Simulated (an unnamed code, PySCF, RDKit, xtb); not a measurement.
# CH4F3HfN: ranking a sample of isomers, part 2 of 2

Which of a sample of isomers of CH4F3HfN is the most stable in the gas at 298.15 K, and what are its properties? The sample is small against all isomers, and the most stable one of this formula need not be in it. One structure proposed beforehand is put among the starts (marked given), to see whether the search confirms or beats it.

xtb, the unnamed code and PySCF; isolated molecules. The steps go on from the part before.

### Step 11. c074 at CCSD(T)/def2-SVP

input.yaml reads:

```yaml
crystal:
  periodic: [false, false, false]
  atoms:
    - {symbol: C, position_ang: [0.575455, -1.090144, 1.283852]}
    - {symbol: F, position_ang: [0.578939, 0.329563, 1.069178]}
    - {symbol: F, position_ang: [1.133479, 2.243334, -1.723558]}
    - {symbol: F, position_ang: [-1.764457, 2.472709, -0.225854]}
    - {symbol: Hf, position_ang: [-0.263630, 1.341389, -0.718628]}
    - {symbol: N, position_ang: [-0.806116, -0.210602, -1.530367]}
    - {symbol: H, position_ang: [1.625693, -1.387866, 1.378611]}
    - {symbol: H, position_ang: [0.083441, -1.511568, 0.397251]}
    - {symbol: H, position_ang: [0.015506, -1.258102, 2.210644]}
    - {symbol: H, position_ang: [-1.178299, -0.928723, -2.141129]}
basis:
  gaussian: {orbitals: def2-SVP}
correlation: {method: ccsd_t, frozen_orbitals: {C: 1, Hf: 0, H: 0, "N": 1, F: 1}}
```

Launch:

```bash
dft run input.yaml --threads 2 --pin off --max-ram 5220MiB --events-out events.jsonl --progress --plain --runs-dir runs
```

What it wrote, shortened:

```text
Warning: RAYON_NUM_THREADS=2 ignored (pool sized by the plan → 2); use --threads N
Functional definition: HF
  name "HF"
[...]
1201 factors; integrals over basis functions are off by at most 1.2e-3 eV
[...]
mean field -11980.61146591 eV, -440.2793506221 hartree, gradient 2.6e-6 eV, S^2 0.000000; 0 other end points of the search recorded, 0 dependent functions left out
5 core orbitals not correlated: weight in the atoms' cores, before any rotation towards them, 1.000 or more for the frozen orbitals, at most 0.000 for the correlated occupied ones
reference -11980.61146591 eV, -440.2793506221 hartree; 23, 23 occupied and 94, 94 virtual orbitals, 1201 factors
second order -30.14926918 eV of doubles, -0.00000000 eV of singles
cycle   1  -29.56475725 eV  change    5.8e-1 eV  update   1.8e-1
[...]
cycle  10  -30.61665175 eV  change   -5.1e-5 eV  update   3.9e-5
perturbative correction -0.82479773 eV, -0.0303107576 hartree
Total energy: -12012.05291539 eV, -441.4348025786 hartree
```

Run time: 47 s. Hardware: 2 threads of Arm Neoverse V2, shared host; peak memory 0.91 GiB.

### Step 12. Putting it together

Energies in kcal/mol from c240; G adds the thermal terms to the CCSD(T)/def2-SVP + MP2/def2-TZVPP - MP2/def2-SVP energy. The columns left of the relaxed level are at the tight-binding geometries.

```tsv
label	SMILES	spin	r2SCAN-D4/def2-SVP	PBE0-D4/def2-SVP	HF/def2-SVP	MP2/def2-SVP	CCSD(T)/def2-SVP + MP2/def2-TZVPP - MP2/def2-SVP	G	share at equilibrium	T1
c240	[CH3][NH][Hf]([F])([F])[F] ‡	singlet	0.0	0.0	0.0	0.0	0.0	0.0	100.0 %	0.016
c074	[CH3][F][Hf]([NH])([F])[F] ‡	singlet	93.1	81.4	83.8	79.2	78.3	76.2	< 0.1 %	0.017
c045	[NH2][CH][HfH]([F])([F])[F] ‡	triplet	95.1	107.2	91.3	115.4	112.3	106.7	< 0.1 %	0.018
```

‡ marks the bonded skeleton alone, with all bonds drawn single: no Lewis structure was assigned that passes a check against the bond lengths.

Lowest found: c240, `[CH3][NH][Hf]([F])([F])[F]` ‡, a singlet. Bond lengths: F2–Hf5 1.919 Å, F3–Hf5 1.915 Å, F4–Hf5 1.919 Å, C1–N6 1.449 Å, Hf5–N6 2.012 Å, C1–H7 1.104 Å, C1–H8 1.104 Å, C1–H9 1.103 Å, N6–H10 1.019 Å. Some angles: F2–Hf5–F3 113.7°, F2–Hf5–F4 107.0°, F2–Hf5–N6 107.6°, F3–Hf5–F4 113.7°, F3–Hf5–N6 106.9°, F4–Hf5–N6 107.6°, C1–N6–Hf5 126.0°, C1–N6–H10 112.0°, Hf5–N6–H10 122.0°, N6–C1–H7 112.5°.

```xyz
10

C     0.3376   -1.3355    0.6659
F    -2.0702    0.5014   -1.5949
F     0.5886    2.1931   -2.2009
F    -0.8756    2.2433    0.6541
Hf   -0.4294    1.2181   -0.9053
N     0.7091   -0.3305   -0.3101
H     1.0118   -1.3456    1.5405
H     0.3185   -2.3537    0.2386
H    -0.6764   -1.1397    1.0544
H     1.6433   -0.4884   -0.6846
```

‡ marks the bonded skeleton alone, with all bonds drawn single: no Lewis structure was assigned that passes a check against the bond lengths.

### Step 13. Density, orbitals and dipole (PBE0/def2-SVPD)

input.yaml reads:

```yaml
crystal:
  periodic: [false, false, false]
  atoms:
    - symbol: C
      position_ang: [0.337617, -1.335488, 0.665873]
    - symbol: F
      position_ang: [-2.070206, 0.501378, -1.594881]
    - symbol: F
      position_ang: [0.588632, 2.193137, -2.200908]
    - symbol: F
      position_ang: [-0.875624, 2.243311, 0.654061]
    - symbol: Hf
      position_ang: [-0.429438, 1.218096, -0.905259]
    - symbol: N
      position_ang: [0.709128, -0.330548, -0.310105]
    - symbol: H
      position_ang: [1.011810, -1.345570, 1.540530]
    - symbol: H
      position_ang: [0.318466, -2.353716, 0.238623]
    - symbol: H
      position_ang: [-0.676391, -1.139739, 1.054376]
    - symbol: H
      position_ang: [1.643287, -0.488366, -0.684587]
basis:
  gaussian:
    orbitals: def2-SVPD
output: {forces: true, orbitals: {seedname: orbitals}}
hamiltonian:
  xc: {name: PBE0}
```

Launch:

```bash
dft run input.yaml --threads 2 --pin off --max-ram 5220MiB --events-out events.jsonl --progress --plain --runs-dir runs
```

What it wrote, shortened:

```text
Warning: RAYON_NUM_THREADS=2 ignored (pool sized by the plan → 2); use --threads N
Functional definition: PBE0
  name "PBE0"
[...]
1501 factors; their error is unknown
[...]
mean field -12038.80734520 eV, -442.4180097392 hartree, gradient 1.2e-5 eV, S^2 0.000000; 0 other end points of the search recorded, 0 dependent functions left out
[...]
reference -12038.80738628 eV, -442.4180112491 hartree; 28, 28 occupied and 148, 148 virtual orbitals, 1501 factors
Total energy: -12038.80738628 eV, -442.4180112491 hartree
Atom 0 at     0.337617    -1.335488     0.665873 Å, force    -0.082204    -0.105177     0.124976 eV/Å
Atom 1 at    -2.070206     0.501378    -1.594881 Å, force    -0.197140    -0.073050    -0.095040 eV/Å
Atom 2 at     0.588632     2.193137    -2.200908 Å, force     0.104278     0.121886    -0.150358 eV/Å
Atom 3 at    -0.875624     2.243311     0.654061 Å, force    -0.052369     0.136693     0.175574 eV/Å
Atom 4 at    -0.429438     1.218096    -0.905259 Å, force     0.106316    -0.126596     0.045500 eV/Å
Atom 5 at     0.709128    -0.330548    -0.310105 Å, force     0.177944    -0.103060    -0.015648 eV/Å
Atom 6 at     1.011810    -1.345570     1.540530 Å, force    -0.017441     0.025007    -0.060840 eV/Å
Atom 7 at     0.318466    -2.353716     0.238623 Å, force     0.011345     0.067029    -0.006689 eV/Å
Atom 8 at    -0.676391    -1.139739     1.054376 Å, force     0.052488     0.004147    -0.031329 eV/Å
Atom 9 at     1.643287    -0.488366    -0.684587 Å, force    -0.103218     0.053121     0.013854 eV/Å
Dipole moment:     0.361690    -0.412920     0.127322 e Å
```

It took 7.5 s on 2 threads of Arm Neoverse V2, shared host; peak memory 0.46 GiB.

### Step 14. Electronic excitations (TD-CAM-B3LYP/def2-SVPD)

An in-house driver calls PySCF's response routines at TD-CAM-B3LYP/def2-SVPD; it has no typed input.

What it wrote:

```text
coarse grid: 44928 points
cycle   1  E = -442.5016140943  dE = -1.283e+01  |g| = 9.455e-01  |ddm| = 8.404e+00
cycle   2  E = -442.4449861969  dE =  5.663e-02  |g| = 1.223e+00  |ddm| = 1.860e+00
cycle   3  E = -442.6727025383  dE = -2.277e-01  |g| = 1.529e-01  |ddm| = 7.971e-01
cycle   4  E = -442.6777948384  dE = -5.092e-03  |g| = 3.279e-02  |ddm| = 2.085e-01
cycle   5  E = -442.6780028292  dE = -2.080e-04  |g| = 1.398e-02  |ddm| = 4.473e-02
cycle   6  E = -442.6780451821  dE = -4.235e-05  |g| = 4.158e-03  |ddm| = 1.715e-02
cycle   7  E = -442.6780495469  dE = -4.365e-06  |g| = 1.142e-03  |ddm| = 4.996e-03
final grid: 93880 points
cycle   8  E = -442.6778034202  dE = -4.814e-07  |g| = 1.285e-03  |ddm| = 3.805e-03
cycle   9  E = -442.6778032482  dE =  1.720e-07  |g| = 1.620e-03  |ddm| = 2.533e-03
cycle  10  E = -442.6778038012  dE = -5.530e-07  |g| = 1.861e-04  |ddm| = 1.341e-03
cycle  11  E = -442.6778038087  dE = -7.483e-09  |g| = 3.167e-05  |ddm| = 2.034e-04
cycle  12  E = -442.6778038096  dE = -8.318e-10  |g| = 1.592e-05  |ddm| = 9.834e-05
converged SCF energy = -442.6778038096

Static polarisability (au): isotropic 56.972, principal 50.491 52.577 67.847

Singlet excitations
state   eV       nm        f      main configurations
  1   5.3722    230.8   0.00083   H->L+1 0.67, H->L 0.31
  2   5.9609    208.0   0.01854   H->L 0.58, H->L+1 0.25, H->L+2 0.13
  3   6.5847    188.3   0.04440   H->L+3 0.90
  4   6.7856    182.7   0.00845   H->L+4 0.49, H->L+6 0.40
  5   7.1184    174.2   0.00033   H->L+2 0.68
  6   7.3406    168.9   0.00006   H->L+6 0.51, H->L+4 0.21, H->L+7 0.13
  7   7.4111    167.3   0.14895   H->L+5 0.75, H->L+8 0.19
  8   7.7417    160.2   0.01481   H->L+7 0.73, H->L+4 0.17

Triplet excitations (Tamm-Dancoff, eV): 5.2333 5.6916 5.7279
```

The roots found:

```tsv
excited state	energy (eV)	strength
1	5.372	0.0008
2	5.961	0.0185
3	6.585	0.0444
4	6.786	0.0084
5	7.118	0.0003
6	7.341	0.0001
7	7.411	0.1489
8	7.742	0.0148
```

### Step 15. The cation at the same geometry (PBE0/def2-SVPD)

input.yaml: that of step 13 with these lines changed.

```diff
@@ -26,3 +26,6 @@
     orbitals: def2-SVPD
-output: {forces: true, orbitals: {seedname: orbitals}}
+total_charge: 1
+magnetization:
+  spin_polarized: true
+  initial_magnetization: 1
 hamiltonian:
```

Launch:

```bash
dft run input.yaml --threads 2 --pin off --max-ram 5220MiB --events-out events.jsonl --progress --plain --runs-dir runs
```

What it wrote:

```text
Warning: RAYON_NUM_THREADS=2 ignored (pool sized by the plan → 2); use --threads N
Functional definition: PBE0
  name "PBE0"
  parameter a = 0.25
  parameter kappa = 0.804
  parameter beta = 0.06672455060314922
  exchange = (1 - a)*pbe_x(kappa = kappa, mu = beta*pi^2/3) + a*exact_x
  correlation = pbe_c(beta = beta)
1501 factors; their error is unknown
mean field evaluation 1: about -12011.5503 eV, gradient 7.1e1 eV
mean field evaluation 2: about -11920.3122 eV, gradient 1.8e2 eV
mean field evaluation 4: about -12028.5972 eV, gradient 1.1e1 eV
mean field evaluation 8: about -12029.0684 eV, gradient 2.1e-1 eV
mean field evaluation 16: about -12029.1917 eV, gradient 1.1e-3 eV
mean field -12029.19168519 eV, -442.0646407519 hartree, gradient 2.9e-5 eV, S^2 0.754837; 0 other end points of the search recorded, 0 dependent functions left out
reference -12029.19172974 eV, -442.0646423890 hartree; 28, 27 occupied and 148, 149 virtual orbitals, 1501 factors
Total energy: -12029.19172974 eV, -442.0646423890 hartree
```

It took 9.9 s on 2 threads of Arm Neoverse V2, shared host; peak memory 0.59 GiB.

Difference from the parent: 9.62 eV.

### Step 16. The anion at the same geometry (PBE0/def2-SVPD)

input.yaml: that of step 15 with these lines changed.

```diff
@@ -26,3 +26,4 @@
     orbitals: def2-SVPD
-total_charge: 1
+hamiltonian:
+  xc: pbe0
 magnetization:
@@ -30,3 +31,4 @@
   initial_magnetization: 1
-hamiltonian:
-  xc: {name: PBE0}
+scf:
+  lower_state_search: off
+total_charge: -1
```

Launch:

```bash
dft run input.yaml --threads 2 --pin off --max-ram 5220MiB --events-out events.jsonl --progress --plain --runs-dir runs
```

What it wrote, shortened:

```text
Warning: RAYON_NUM_THREADS=2 ignored (pool sized by the plan → 2); use --threads N
Functional definition: PBE0
  name "PBE0"
[...]
1501 factors; their error is unknown
[...]
mean field -12038.13794680 eV, -442.3934098020 hartree, gradient 2.3e-6 eV, S^2 0.750628; 0 other end points of the search recorded, 0 dependent functions left out
reference -12038.13799105 eV, -442.3934114281 hartree; 29, 28 occupied and 147, 148 virtual orbitals, 1501 factors
Total energy: -12038.13799105 eV, -442.3934114281 hartree
Checks for a lower state left out: stability, starts, cluster_reference, orbital_swaps, neighbouring_geometries, increment
```

Wall time 9.6 s (2 threads of Arm Neoverse V2, shared host); peak memory 0.52 GiB.

Parent less the species with the added electron: -0.67 eV. The extra electron isn't bound at this geometry, so the number measures the basis, not the molecule.

### Step 17. The triplet at the same geometry (PBE0/def2-SVPD)

input.yaml reads:

```yaml
crystal:
  periodic: [false, false, false]
  atoms:
    - {symbol: C, position_ang: [0.337617, -1.335488, 0.665873]}
    - {symbol: F, position_ang: [-2.070206, 0.501378, -1.594881]}
    - {symbol: F, position_ang: [0.588632, 2.193137, -2.200908]}
    - {symbol: F, position_ang: [-0.875624, 2.243311, 0.654061]}
    - {symbol: Hf, position_ang: [-0.429438, 1.218096, -0.905259]}
    - {symbol: N, position_ang: [0.709128, -0.330548, -0.310105]}
    - {symbol: H, position_ang: [1.011810, -1.345570, 1.540530]}
    - {symbol: H, position_ang: [0.318466, -2.353716, 0.238623]}
    - {symbol: H, position_ang: [-0.676391, -1.139739, 1.054376]}
    - {symbol: H, position_ang: [1.643287, -0.488366, -0.684587]}
basis:
  gaussian:
    orbitals: def2-SVPD
hamiltonian:
  xc: pbe0
magnetization:
  spin_polarized: true
  initial_magnetization: 2
```

Launch:

```bash
dft run input.yaml --threads 2 --pin off --max-ram 5220MiB --events-out events.jsonl --progress --plain --runs-dir runs
```

What it wrote:

```text
Warning: RAYON_NUM_THREADS=2 ignored (pool sized by the plan → 2); use --threads N
Functional definition: PBE0
  name "PBE0"
  parameter a = 0.25
  parameter kappa = 0.804
  parameter beta = 0.06672455060314922
  exchange = (1 - a)*pbe_x(kappa = kappa, mu = beta*pi^2/3) + a*exact_x
  correlation = pbe_c(beta = beta)
1501 factors; their error is unknown
mean field evaluation 1: about -12025.2708 eV, gradient 4.9e1 eV
mean field evaluation 2: about -12005.6904 eV, gradient 9.3e1 eV
mean field evaluation 4: about -12033.5118 eV, gradient 3.5e0 eV
mean field evaluation 8: about -12033.5772 eV, gradient 2.2e-1 eV
mean field evaluation 16: about -12033.7039 eV, gradient 3.8e-3 eV
mean field evaluation 32: about -12033.3354 eV, gradient 3.0e0 eV
mean field -12033.70390278 eV, -442.2304616898 hartree, gradient 3.1e-5 eV, S^2 2.004623; 4 other end points of the search recorded, 0 dependent functions left out
reference -12033.70395824 eV, -442.2304637277 hartree; 29, 27 occupied and 147, 149 virtual orbitals, 1501 factors
Total energy: -12033.70395824 eV, -442.2304637277 hartree
```

Run time: 16 s. Hardware: 2 threads of Arm Neoverse V2, shared host; peak memory 0.6 GiB.

It lies 5.10 eV above the singlet.

### Step 18. Results

What follows sums up all 2 parts.

| quantity | value |
| --- | --- |
| lowest structure found | [CH3][NH][Hf]([F])([F])[F] ‡, singlet |
| next finalist | [CH3][F][Hf]([NH])([F])[F] ‡, singlet, 76.2 kcal/mol higher in G |
| share at equilibrium, among the finalists | 100.0 % |
| funnel | 10 starts, 5 minima at GFN2-xTB, 7 screening runs, 3 relaxed, 3 ranked |
| dipole moment (PBE0/def2-SVPD) | 2.71 D |
| HOMO energy (PBE0/def2-SVPD) | -7.55 eV |
| LUMO energy (PBE0/def2-SVPD) | -0.74 eV |
| HOMO–LUMO gap (PBE0/def2-SVPD) | 6.81 eV |
| lowest excitation (TD-CAM-B3LYP/def2-SVPD) | 5.37 eV (f = 0.001) |
| strongest of the states computed, same level | 7.41 eV (f = 0.149) |
| lowest triplet excitation, same level, Tamm-Dancoff | 5.23 eV |
| vertical ionisation energy | 9.62 eV |
| vertical electron affinity | -0.67 eV (unbound: the value depends on the basis) |
| vertical triplet less singlet | +5.10 eV |

The lowest structure found is `[CH3][NH][Hf]([F])([F])[F]` ‡. The margin of 76.2 kcal/mol over the next finalist is beyond the usual error of the last level; it says nothing of structures that weren't ranked. r2SCAN-D4/def2-SVP, PBE0-D4/def2-SVP, HF/def2-SVP and MP2/def2-SVP already put its bonding pattern lowest among the structures in one piece. Spin-orbit coupling, which matters for elements this heavy, is left out. The structure proposed beforehand is the winner. Lowest found is not proven lowest: the search is finite, and each finalist counts with one conformer. Only 1 drawn pattern was tried, so whole families of isomers are missing, and the result ranks this sample alone.

‡ marks the bonded skeleton alone, with all bonds drawn single: no Lewis structure was assigned that passes a check against the bond lengths.
